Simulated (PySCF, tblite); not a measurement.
# C7H7F: protonation, part 2 of 4

tblite 0.8.0 and PySCF 2.14.0. Atoms count from 0. Earlier steps stand in the parts before.

### 11 Relaxing the molecule at PBE0-D3(BJ)/def2-SVP

This step treats C7H8F+, `CC1=CC(=[F+])CC=C1`.

Job settings and geometry (Å):

```
{"job": {"xc": "PBE0", "basis": "def2-SVP", "d3": "d3bj", "grid": 1, "kind": "geom"}, "charge": 1, "multiplicity": 1}
C      2.193365    -0.382086     0.042792
C      0.752796    -0.119354    -0.032575
C     -0.163520    -1.203499    -0.066721
C     -1.501670    -0.998313    -0.129896
C     -2.078002     0.350384    -0.168536
C     -1.081322     1.424863    -0.124605
F     -1.545476     2.651626    -0.157544
C      0.263303     1.197515    -0.058260
H      2.482704    -1.182363    -0.639192
H      2.436851    -0.749936     1.044629
H      2.788991     0.506511    -0.146124
H      0.232553    -2.207981    -0.042615
H     -2.187516    -1.832851    -0.154678
H     -2.807133     0.479487     0.648778
H      0.946351     2.034286    -0.028697
H     -2.719277     0.471574    -1.057681
```

The log of the run:

```text
step   0  E = -370.43818916  max force = 0.016049
step   1  E = -370.43756333  max force = 0.008839
step   2  E = -370.43851759  max force = 0.013729
step   3  E = -370.43912075  max force = 0.009498
step   4  E = -370.43954378  max force = 0.003609
step   5  E = -370.43962256  max force = 0.001489
step   6  E = -370.43964612  max force = 0.000994
step   7  E = -370.43965797  max force = 0.000567
step   8  E = -370.43966320  max force = 0.000212
optimisation converged
```

Run time: 82 s. Hardware: 1 thread of Arm Neoverse V2, shared host; peak memory 0.69 GiB.

Step by step: (the energy doesn't fall at every step)

```tsv
step	energy from step 0 (eV)	largest force component (eV/Å)
0	0.0000	0.8253
1	0.0170	0.4545
2	-0.0089	0.7060
3	-0.0253	0.4884
4	-0.0369	0.1856
5	-0.0390	0.0766
6	-0.0396	0.0511
7	-0.0400	0.0292
8	-0.0401	0.0109
```

Distances of close pairs at the start and the end, largest changes first:

```tsv
bond	before (Å)	after (Å)	change (Å)
C5–F6	1.312	1.293	-0.019
C1–C2	1.420	1.433	+0.014
C3–H12	1.080	1.094	+0.013
C2–H11	1.080	1.092	+0.012
C0–H9	1.095	1.107	+0.012
C7–H14	1.081	1.092	+0.011
C0–C1	1.466	1.477	+0.011
C0–H8	1.091	1.102	+0.011
```

The end geometry stands in the next job.

```tsv
at the end point	value
point group (found at 0.08 Å tolerance)	C1
rotational constants (GHz, main isotopes)	3.500, 1.760, 1.188
```

### 12 Harmonic vibrations (C7H8F+, CC1=CC(=[F+])CC=C1): PBE0-D3(BJ)/def2-SVP

Job settings and geometry (Å):

```
{"job": {"xc": "PBE0", "basis": "def2-SVP", "d3": "d3bj", "grid": 2, "kind": "hessian"}, "charge": 1, "multiplicity": 1}
C      2.188380    -0.422806     0.002625
C      0.741983    -0.127901    -0.055155
C     -0.191469    -1.215119    -0.094152
C     -1.527892    -0.981071    -0.128360
C     -2.068071     0.388002    -0.125829
C     -1.058708     1.449920    -0.087685
F     -1.504166     2.663957    -0.088099
C      0.289200     1.205696    -0.052853
H      2.457539    -1.204445    -0.725378
H      2.419152    -0.848738     0.997447
H      2.813613     0.464935    -0.147754
H      0.193048    -2.237037    -0.097947
H     -2.241230    -1.809379    -0.158609
H     -2.769651     0.526442     0.724818
H      0.989311     2.042823    -0.027169
H     -2.731726     0.549961    -1.002025
```

The log of the run:

```text
coarse grid: 13648 points
cycle   1  E = -370.3272483578  dE =  1.472e+00  |g| = 5.306e-01  |ddm| = 4.486e+00
cycle   2  E = -370.2693251713  dE =  5.792e-02  |g| = 7.683e-01  |ddm| = 1.179e+00
cycle   3  E = -370.3862070953  dE = -1.169e-01  |g| = 7.792e-02  |ddm| = 6.960e-01
cycle   4  E = -370.3872692567  dE = -1.062e-03  |g| = 4.359e-02  |ddm| = 1.113e-01
cycle   5  E = -370.3877310649  dE = -4.618e-04  |g| = 1.302e-02  |ddm| = 5.272e-02
cycle   6  E = -370.3877701353  dE = -3.907e-05  |g| = 3.991e-03  |ddm| = 1.750e-02
cycle   7  E = -370.3877740259  dE = -3.891e-06  |g| = 1.038e-03  |ddm| = 4.740e-03
final grid: 133040 points
cycle   8  E = -370.4395747981  dE = -3.103e-05  |g| = 6.088e-03  |ddm| = 4.332e-02
cycle   9  E = -370.4395720993  dE =  2.699e-06  |g| = 7.228e-03  |ddm| = 1.435e-02
cycle  10  E = -370.4395844140  dE = -1.231e-05  |g| = 1.497e-03  |ddm| = 8.405e-03
cycle  11  E = -370.4395848706  dE = -4.566e-07  |g| = 2.286e-04  |ddm| = 1.698e-03
cycle  12  E = -370.4395848802  dE = -9.653e-09  |g| = 1.329e-04  |ddm| = 3.420e-04
cycle  13  E = -370.4395848846  dE = -4.429e-09  |g| = 1.977e-05  |ddm| = 1.472e-04
cycle  14  E = -370.4395848847  dE = -1.003e-10  |g| = 4.379e-06  |ddm| = 2.804e-05
cycle  15  E = -370.4395848847  dE = -1.364e-12  |g| = 1.243e-06  |ddm| = 5.838e-06
converged SCF energy = -370.4395848847

mode    cm-1
  1      48.2
  2     151.8
  3     183.1
  4     310.0
  5     311.6
  6     461.8
  7     475.5
  8     495.4
  9     519.7
 10     587.4
 11     726.3
 12     760.4
 13     867.6
 14     921.5
 15     933.8
 16     957.3
 17    1003.2
 18    1015.2
 19    1025.3
 20    1030.4
 21    1145.5
 22    1174.6
 23    1210.5
 24    1278.6
 25    1287.5
 26    1328.3
 27    1361.6
 28    1411.1
 29    1446.2
 30    1472.9
 31    1508.1
 32    1551.8
 33    1584.4
 34    1713.2
 35    3018.0
 36    3043.6
 37    3048.1
 38    3129.6
 39    3206.1
 40    3227.9
 41    3240.9
 42    3242.9
ZPE 343.428  H(298)-E 365.538  G(298)-E 260.178 kJ/mol  S 353.38 J/(mol K)
```

Wall time 10 min (1 thread of Arm Neoverse V2, shared host); peak memory 2.2 GiB.

Zero-point energy 343.43 kJ/mol (xTB gave 329.07).

### 13 Single point (C₇H₈F+, CC1=CC(=[F+])CC=C1): wB97X-D3(BJ)/def2-TZVP

Geometry: PBE0-D3(BJ)/def2-SVP.

Settings changed since step 12:

```diff
@@ -1,2 +1,2 @@
-{"job": {"xc": "PBE0", "basis": "def2-SVP", "d3": "d3bj", "grid": 2, "kind": "hessian"}, "charge": 1, "multiplicity": 1}
+{"job": {"kind": "sp", "xc": "wB97X", "basis": "def2-TZVP", "d3": "d3bj", "grid": 2}, "charge": 1, "multiplicity": 1}
 C      2.188380    -0.422806     0.002625
```

The log of the run:

```text
coarse grid: 13648 points
cycle   1  E = -371.3287318112  dE =  2.022e+00  |g| = 6.153e-01  |ddm| = 3.585e+00
cycle   2  E = -371.3536297915  dE = -2.490e-02  |g| = 6.282e-01  |ddm| = 1.066e+00
cycle   3  E = -371.4171397807  dE = -6.351e-02  |g| = 7.995e-02  |ddm| = 4.026e-01
cycle   4  E = -371.4181537017  dE = -1.014e-03  |g| = 3.301e-02  |ddm| = 1.251e-01
cycle   5  E = -371.4183755325  dE = -2.218e-04  |g| = 6.916e-03  |ddm| = 5.944e-02
cycle   6  E = -371.4183906371  dE = -1.510e-05  |g| = 2.041e-03  |ddm| = 1.212e-02
cycle   7  E = -371.4183935520  dE = -2.915e-06  |g| = 1.322e-03  |ddm| = 4.350e-03
final grid: 133040 points
cycle   8  E = -371.3976637099  dE = -6.842e-05  |g| = 6.070e-03  |ddm| = 7.165e-02
cycle   9  E = -371.3976641929  dE = -4.830e-07  |g| = 6.089e-03  |ddm| = 1.061e-02
cycle  10  E = -371.3976690059  dE = -4.813e-06  |g| = 5.689e-04  |ddm| = 4.359e-03
cycle  11  E = -371.3976690820  dE = -7.607e-08  |g| = 2.109e-04  |ddm| = 7.789e-04
cycle  12  E = -371.3976690994  dE = -1.744e-08  |g| = 5.371e-05  |ddm| = 2.620e-04
cycle  13  E = -371.3976691024  dE = -3.005e-09  |g| = 2.340e-05  |ddm| = 1.281e-04
converged SCF energy = -371.3976691024
```

Run time: 26 s. Hardware: 1 thread of Arm Neoverse V2, shared host; peak memory 1.3 GiB.

### 14 Single point (C₇H₇F): wB97X-D3(BJ)/def2-TZVP in diethylether

Geometry: PBE0-D3(BJ)/def2-SVP.

Job settings and geometry (Å):

```
{"job": {"kind": "sp", "xc": "wB97X", "basis": "def2-TZVP", "d3": "d3bj", "grid": 2, "solvent": "diethylether"}, "charge": 0, "multiplicity": 1}
C      2.196897    -0.388437    -0.040685
C      0.717678    -0.132758    -0.027598
C     -0.193130    -1.198125    -0.012544
C     -1.565084    -0.963065     0.022628
C     -2.063878     0.338555     0.041453
C     -1.154841     1.387138     0.023773
F     -1.607835     2.640866     0.037676
C      0.217953     1.172395    -0.010622
H      2.461617    -1.169915    -0.769060
H      2.543185    -0.735001     0.946634
H      2.762698     0.519175    -0.292030
H      0.180922    -2.225075    -0.029718
H     -2.261186    -1.805195     0.033205
H     -3.133789     0.551862     0.066394
H      0.885921     2.036342    -0.025688
```

The log of the run:

```text
final grid: 127664 points
cycle   1  E = -371.0861369565  dE = -2.480e-04  |g| = 1.013e-02  |ddm| = 1.271e-01
cycle   2  E = -371.0861612446  dE = -2.429e-05  |g| = 6.262e-03  |ddm| = 5.976e-02
cycle   3  E = -371.0861702412  dE = -8.997e-06  |g| = 1.300e-03  |ddm| = 6.561e-03
cycle   4  E = -371.0861709744  dE = -7.332e-07  |g| = 6.182e-04  |ddm| = 1.142e-02
cycle   5  E = -371.0861710993  dE = -1.249e-07  |g| = 1.138e-04  |ddm| = 2.151e-03
cycle   6  E = -371.0861711041  dE = -4.849e-09  |g| = 3.726e-05  |ddm| = 5.396e-04
converged SCF energy = -371.0861711041
```

Wall time 19 s (1 thread of Arm Neoverse V2, shared host); peak memory 1.6 GiB.

### 15 Single point (C7H8F+, CC1=CC(=[F+])CC=C1): wB97X-D3(BJ)/def2-TZVP in diethylether

Geometry: PBE0-D3(BJ)/def2-SVP.

Job settings and geometry (Å):

```
{"job": {"kind": "sp", "xc": "wB97X", "basis": "def2-TZVP", "d3": "d3bj", "grid": 2, "solvent": "diethylether"}, "charge": 1, "multiplicity": 1}
C      2.188380    -0.422806     0.002625
C      0.741983    -0.127901    -0.055155
C     -0.191469    -1.215119    -0.094152
C     -1.527892    -0.981071    -0.128360
C     -2.068071     0.388002    -0.125829
C     -1.058708     1.449920    -0.087685
F     -1.504166     2.663957    -0.088099
C      0.289200     1.205696    -0.052853
H      2.457539    -1.204445    -0.725378
H      2.419152    -0.848738     0.997447
H      2.813613     0.464935    -0.147754
H      0.193048    -2.237037    -0.097947
H     -2.241230    -1.809379    -0.158609
H     -2.769651     0.526442     0.724818
H      0.989311     2.042823    -0.027169
H     -2.731726     0.549961    -1.002025
```

The log of the run:

```text
final grid: 133040 points
cycle   1  E = -371.4638649264  dE = -3.042e-04  |g| = 1.433e-02  |ddm| = 2.163e-01
cycle   2  E = -371.4638790279  dE = -1.410e-05  |g| = 1.453e-02  |ddm| = 5.351e-02
cycle   3  E = -371.4639100088  dE = -3.098e-05  |g| = 1.581e-03  |ddm| = 9.472e-03
cycle   4  E = -371.4639113011  dE = -1.292e-06  |g| = 7.030e-04  |ddm| = 8.417e-03
cycle   5  E = -371.4639115971  dE = -2.960e-07  |g| = 2.543e-04  |ddm| = 2.344e-03
cycle   6  E = -371.4639116646  dE = -6.755e-08  |g| = 1.199e-04  |ddm| = 6.505e-04
cycle   7  E = -371.4639116850  dE = -2.042e-08  |g| = 3.717e-05  |ddm| = 4.609e-04
cycle   8  E = -371.4639116864  dE = -1.317e-09  |g| = 1.784e-05  |ddm| = 8.979e-05
converged SCF energy = -371.4639116864
```

Wall time 24 s (1 thread of Arm Neoverse V2, shared host); peak memory 1.6 GiB.

### 16 Relaxing the molecule with GFN2-xTB

This step treats C7H8F+, `CC1=CC(=[F+])C=CC1`.

Job settings and geometry (Å):

```
{"job": {"kind": "relax", "xc": "GFN2-xTB", "basis": "xTB"}, "charge": 1, "multiplicity": 1}
C      2.213100    -0.394600    -0.046000
C      0.706900    -0.124100    -0.050600
C     -0.175700    -1.205700    -0.009400
C     -1.567600    -0.948400     0.002000
C     -2.067100     0.334700     0.052800
C     -1.165800     1.385400     0.015000
F     -1.607400     2.646700     0.026700
C      0.229400     1.181400    -0.005600
H      2.470600    -1.176800    -0.770300
H      2.533800    -0.737700     0.951900
H      2.755800     0.515200    -0.298900
H      0.172500    -2.231800    -0.029800
H     -2.272400    -1.802900     0.049800
H     -3.126400     0.549900     0.057500
H      0.878400     2.053300    -0.025200
H     -0.396900    -1.143400    -1.031700
```

The log of the run:

```text
step      E/eV     max force
  0    -633.65336    3.841
  1    -634.00634    1.771
  2    -634.15408    1.471
  3    -634.31984    1.047
  4    -634.37401    0.844
  5    -634.45203    0.754
  6    -634.48560    0.694
  7    -634.53076    0.524
  8    -634.56003    0.464
  9    -634.58204    0.389
 10    -634.60283    0.432
 11    -634.62477    0.354
 12    -634.64062    0.315
 13    -634.65000    0.255
 14    -634.65625    0.239
 15    -634.66090    0.162
 16    -634.66441    0.147
 17    -634.66727    0.177
 18    -634.67015    0.156
 19    -634.67351    0.161
 20    -634.67690    0.171
 21    -634.67984    0.147
 22    -634.68253    0.152
 23    -634.68568    0.154
 24    -634.68896    0.158
 25    -634.69147    0.123
 26    -634.69310    0.077
 27    -634.69461    0.101
 28    -634.69641    0.188
 29    -634.69881    0.197
 30    -634.70084    0.146
 31    -634.70209    0.085
 32    -634.70295    0.068
 33    -634.70386    0.118
 34    -634.70491    0.108
 35    -634.70583    0.084
 36    -634.70641    0.057
 37    -634.70684    0.058
 38    -634.70727    0.062
 39    -634.70774    0.052
 40    -634.70827    0.060
 41    -634.70894    0.062
 42    -634.70977    0.079
 43    -634.71070    0.091
 44    -634.71167    0.064
 45    -634.71273    0.074
 46    -634.71381    0.109
 47    -634.71482    0.097
 48    -634.71565    0.092
 49    -634.71626    0.055
 50    -634.71664    0.046
 51    -634.71701    0.055
 52    -634.71727    0.047
 53    -634.71742    0.025
 54    -634.71750    0.022
 55    -634.71757    0.022
 56    -634.71766    0.029
 57    -634.71776    0.024
 58    -634.71786    0.026
 59    -634.71796    0.022
 60    -634.71807    0.028
 61    -634.71821    0.032
 62    -634.71835    0.027
 63    -634.71849    0.025
 64    -634.71860    0.022
 65    -634.71868    0.019
 66    -634.71876    0.021
 67    -634.71888    0.027
 68    -634.71907    0.040
 69    -634.71936    0.049
 70    -634.71972    0.050
 71    -634.72010    0.065
 72    -634.72052    0.079
 73    -634.72085    0.093
 74    -634.72166    0.076
 75    -634.72255    0.074
 76    -634.72328    0.053
 77    -634.72369    0.066
 78    -634.72424    0.076
 79    -634.72476    0.068
 80    -634.72519    0.086
 81    -634.72521    0.076
 82    -634.72574    0.042
 83    -634.72590    0.045
 84    -634.72615    0.048
 85    -634.72634    0.042
 86    -634.72665    0.042
 87    -634.72692    0.038
 88    -634.72612    0.180
 89    -634.72709    0.026
 90    -634.72715    0.022
 91    -634.72725    0.042
 92    -634.72731    0.022
 93    -634.72738    0.016
 94    -634.72750    0.014
 95    -634.72754    0.017
 96    -634.72756    0.012
 97    -634.72758    0.013
 98    -634.72759    0.008
```

The steps of the relaxation: (not every step is listed)

```tsv
step	energy from step 0 (eV)	largest force (eV/Å)
0	0.0000	3.8412
1	-0.3530	1.7715
2	-0.5007	1.4711
3	-0.6665	1.0467
4	-0.7206	0.8440
5	-0.7987	0.7540
6	-0.8322	0.6945
7	-0.8774	0.5236
8	-0.9067	0.4636
16	-1.0110	0.1474
24	-1.0356	0.1582
32	-1.0496	0.0682
40	-1.0549	0.0601
48	-1.0623	0.0918
56	-1.0643	0.0293
64	-1.0652	0.0222
72	-1.0672	0.0787
80	-1.0718	0.0857
88	-1.0728	0.1802
93	-1.0740	0.0164
94	-1.0741	0.0142
95	-1.0742	0.0166
96	-1.0742	0.0124
97	-1.0742	0.0126
98	-1.0742	0.0082
```

Distances of close pairs at the start and the end, largest changes first:

```tsv
bond	before (Å)	after (Å)	change (Å)
C1–C2	1.397	1.472	+0.075
C0–C1	1.530	1.471	-0.059
C2–H15	1.048	1.102	+0.054
C2–C3	1.416	1.468	+0.052
C5–F6	1.336	1.308	-0.029
C3–H12	1.109	1.080	-0.028
C4–C5	1.385	1.412	+0.028
C3–C4	1.378	1.355	-0.023
```

The final coordinates are the input of the step that follows.

### 17 Infrared spectrum with GFN2-xTB

Job settings and geometry (Å):

```
{"job": {"kind": "ir", "xc": "GFN2-xTB", "basis": "xTB"}, "charge": 1, "multiplicity": 1}
C      2.171175    -0.361113    -0.142823
C      0.724203    -0.101620    -0.083690
C     -0.216967    -1.217266    -0.271602
C     -1.648153    -0.900522    -0.200975
C     -2.089199     0.360499     0.027098
C     -1.136944     1.389148     0.199993
F     -1.569973     2.603300     0.419319
C      0.235694     1.167760     0.145904
H      2.403680    -1.403236    -0.341656
H      2.644999    -0.064315     0.795125
H      2.636358     0.262495    -0.908840
H      0.013995    -2.018262     0.448915
H     -2.348894    -1.711486    -0.337916
H     -3.138270     0.609156     0.081529
H      0.903373     2.006008     0.286743
H     -0.003639    -1.719210    -1.228795
```

The log of the run:

```text
mode    cm-1     km/mol
  1      68.8      2.84
  2     151.1      8.52
  3     171.3      0.14
  4     290.3      2.46
  5     304.1     20.56
  6     428.4      9.42
  7     437.0     27.62
  8     463.6      6.07
  9     505.4      3.36
 10     571.9      2.14
 11     714.2      1.98
 12     754.7     35.04
 13     828.2     21.03
 14     884.7     14.90
 15     910.5     33.39
 16     928.3      0.12
 17     957.7     27.76
 18     962.2     11.75
 19    1018.9      1.58
 20    1032.6     27.14
 21    1043.8      9.38
 22    1129.8     55.76
 23    1165.9     21.40
 24    1221.3     65.21
 25    1249.2    221.37
 26    1272.1     32.05
 27    1353.2    172.12
 28    1361.0     51.95
 29    1406.1     19.60
 30    1418.7    167.47
 31    1444.2     55.18
 32    1474.9    166.83
 33    1482.3    189.51
 34    1598.1    245.76
 35    2848.5     31.36
 36    2903.0     32.20
 37    2981.5      6.69
 38    3008.9     24.91
 39    3070.0      1.28
 40    3088.4      6.20
 41    3095.2      5.33
 42    3109.4     15.70
ZPE 329.626  H(298)-E 352.264  G(298)-E 246.134 kJ/mol  S 355.96 J/(mol K)
```

The strongest bands and the atoms that carry them (share of the mass-weighted mode):

```tsv
cm⁻¹	km/mol	atoms
1130	55.8	H13 26 %, H14 19 %
1221	65.2	H14 30 %, H11 12 %, H15 12 %, C1 11 %
1249	221.4	H12 24 %, H11 15 %, H15 15 %, C5 14 %
1353	172.1	H10 21 %, H9 20 %, C2 18 %, C1 14 %
1419	167.5	C5 41 %, C4 12 %
1475	166.8	C5 38 %, C7 17 %, C4 12 %
1482	189.5	C1 36 %, C7 24 %, C3 17 %
1598	245.8	C3 31 %, C4 30 %, C7 16 %, C1 11 %
```

### 18 Geometry optimisation at PBE0-D3(BJ)/def2-SVP

This step treats C₇H₈F+, `CC1=CC(=[F+])C=CC1`.

Settings changed since step 17:

```diff
@@ -1,2 +1,2 @@
-{"job": {"kind": "ir", "xc": "GFN2-xTB", "basis": "xTB"}, "charge": 1, "multiplicity": 1}
+{"job": {"xc": "PBE0", "basis": "def2-SVP", "d3": "d3bj", "grid": 1, "kind": "geom"}, "charge": 1, "multiplicity": 1}
 C      2.171175    -0.361113    -0.142823
```

The log of the run:

```text
step   0  E = -370.43875978  max force = 0.015809
step   1  E = -370.43885833  max force = 0.007271
step   2  E = -370.43999404  max force = 0.006397
step   3  E = -370.44025125  max force = 0.002632
step   4  E = -370.44020846  max force = 0.003325
step   5  E = -370.44033276  max force = 0.000592
step   6  E = -370.44034367  max force = 0.000426
optimisation converged
```

Run time: 62 s. Hardware: 1 thread of Arm Neoverse V2, shared host; peak memory 0.74 GiB.

Step by step: (the energy doesn't fall at every step)

```tsv
step	energy from step 0 (eV)	largest force component (eV/Å)
0	0.0000	0.8129
1	-0.0027	0.3739
2	-0.0336	0.3289
3	-0.0406	0.1353
4	-0.0394	0.1710
5	-0.0428	0.0304
6	-0.0431	0.0219
```

Distances of close pairs at the start and the end, largest changes first:

```tsv
bond	before (Å)	after (Å)	change (Å)
C5–F6	1.308	1.291	-0.017
C3–H12	1.080	1.094	+0.014
C4–H13	1.080	1.092	+0.012
C0–H10	1.092	1.104	+0.012
C2–H11	1.102	1.113	+0.012
C7–H14	1.081	1.092	+0.012
C0–C1	1.471	1.483	+0.012
C0–H8	1.086	1.097	+0.011
```

The next job starts from the end point, and lists it.

```tsv
at the end point	value
point group (found at 0.08 Å tolerance)	C1
rotational constants (GHz, main isotopes)	3.482, 1.766, 1.189
```

### 19 Harmonic vibrations (C7H8F+, CC1=CC(=[F+])C=CC1): PBE0-D3(BJ)/def2-SVP

Job settings and geometry (Å):

```
{"job": {"xc": "PBE0", "basis": "def2-SVP", "d3": "d3bj", "grid": 2, "kind": "hessian"}, "charge": 1, "multiplicity": 1}
C      2.177688    -0.353997    -0.292971
C      0.730147    -0.091818    -0.107317
C     -0.241673    -1.153644    -0.441489
C     -1.673441    -0.858230    -0.286670
C     -2.099431     0.346199     0.172725
C     -1.113665     1.316358     0.488914
F     -1.524049     2.462754     0.916681
C      0.268021     1.117043     0.363549
H      2.388640    -1.394514    -0.569908
H      2.739170    -0.100545     0.620219
H      2.569859     0.303194    -1.088621
H      0.004205    -2.050082     0.171408
H     -2.393669    -1.640277    -0.544818
H     -3.153432     0.598065     0.305091
H      0.940266     1.934192     0.635108
H     -0.038377    -1.538946    -1.463013
```

The log of the run:

```text
coarse grid: 13648 points
cycle   1  E = -370.3310680794  dE =  1.472e+00  |g| = 5.225e-01  |ddm| = 4.455e+00
cycle   2  E = -370.2886521355  dE =  4.242e-02  |g| = 7.276e-01  |ddm| = 1.113e+00
cycle   3  E = -370.3869104889  dE = -9.826e-02  |g| = 7.978e-02  |ddm| = 6.448e-01
cycle   4  E = -370.3878985140  dE = -9.880e-04  |g| = 3.783e-02  |ddm| = 1.009e-01
cycle   5  E = -370.3882161441  dE = -3.176e-04  |g| = 9.957e-03  |ddm| = 4.116e-02
cycle   6  E = -370.3882377289  dE = -2.158e-05  |g| = 4.180e-03  |ddm| = 1.492e-02
cycle   7  E = -370.3882424893  dE = -4.760e-06  |g| = 8.667e-04  |ddm| = 5.502e-03
final grid: 133040 points
cycle   8  E = -370.4403416556  dE = -2.886e-05  |g| = 6.670e-03  |ddm| = 3.517e-02
cycle   9  E = -370.4403354031  dE =  6.253e-06  |g| = 8.701e-03  |ddm| = 1.630e-02
cycle  10  E = -370.4403529327  dE = -1.753e-05  |g| = 1.607e-03  |ddm| = 1.029e-02
cycle  11  E = -370.4403535015  dE = -5.688e-07  |g| = 2.358e-04  |ddm| = 1.922e-03
cycle  12  E = -370.4403535124  dE = -1.090e-08  |g| = 1.359e-04  |ddm| = 3.645e-04
cycle  13  E = -370.4403535169  dE = -4.536e-09  |g| = 1.689e-05  |ddm| = 1.419e-04
cycle  14  E = -370.4403535170  dE = -5.480e-11  |g| = 6.364e-06  |ddm| = 2.381e-05
converged SCF energy = -370.4403535170

mode    cm-1
  1     -88.6
  2     163.1
  3     177.3
  4     303.9
  5     306.8
  6     441.8
  7     467.7
  8     495.3
  9     522.8
 10     623.2
 11     727.1
 12     799.1
 13     839.3
 14     905.0
 15     911.3
 16     973.7
 17     990.6
 18    1011.2
 19    1027.3
 20    1035.7
 21    1146.4
 22    1163.1
 23    1192.7
 24    1267.3
 25    1273.3
 26    1354.1
 27    1361.8
 28    1426.5
 29    1437.1
 30    1467.9
 31    1525.5
 32    1568.4
 33    1581.6
 34    1708.0
 35    3004.1
 36    3041.1
 37    3056.5
 38    3140.2
 39    3194.3
 40    3226.9
 41    3234.0
 42    3249.1
ZPE 343.512  H(298)-E 365.427  G(298)-E 260.543 kJ/mol  S 351.78 J/(mol K)
```

Wall time 11 min (1 thread of Arm Neoverse V2, shared host); peak memory 2.2 GiB.

Zero-point energy 343.51 kJ/mol (xTB gave 329.63). The log holds an imaginary mode, so this geometry is no minimum and the value is not that of one.

(Part 2 of 4 ends here.)
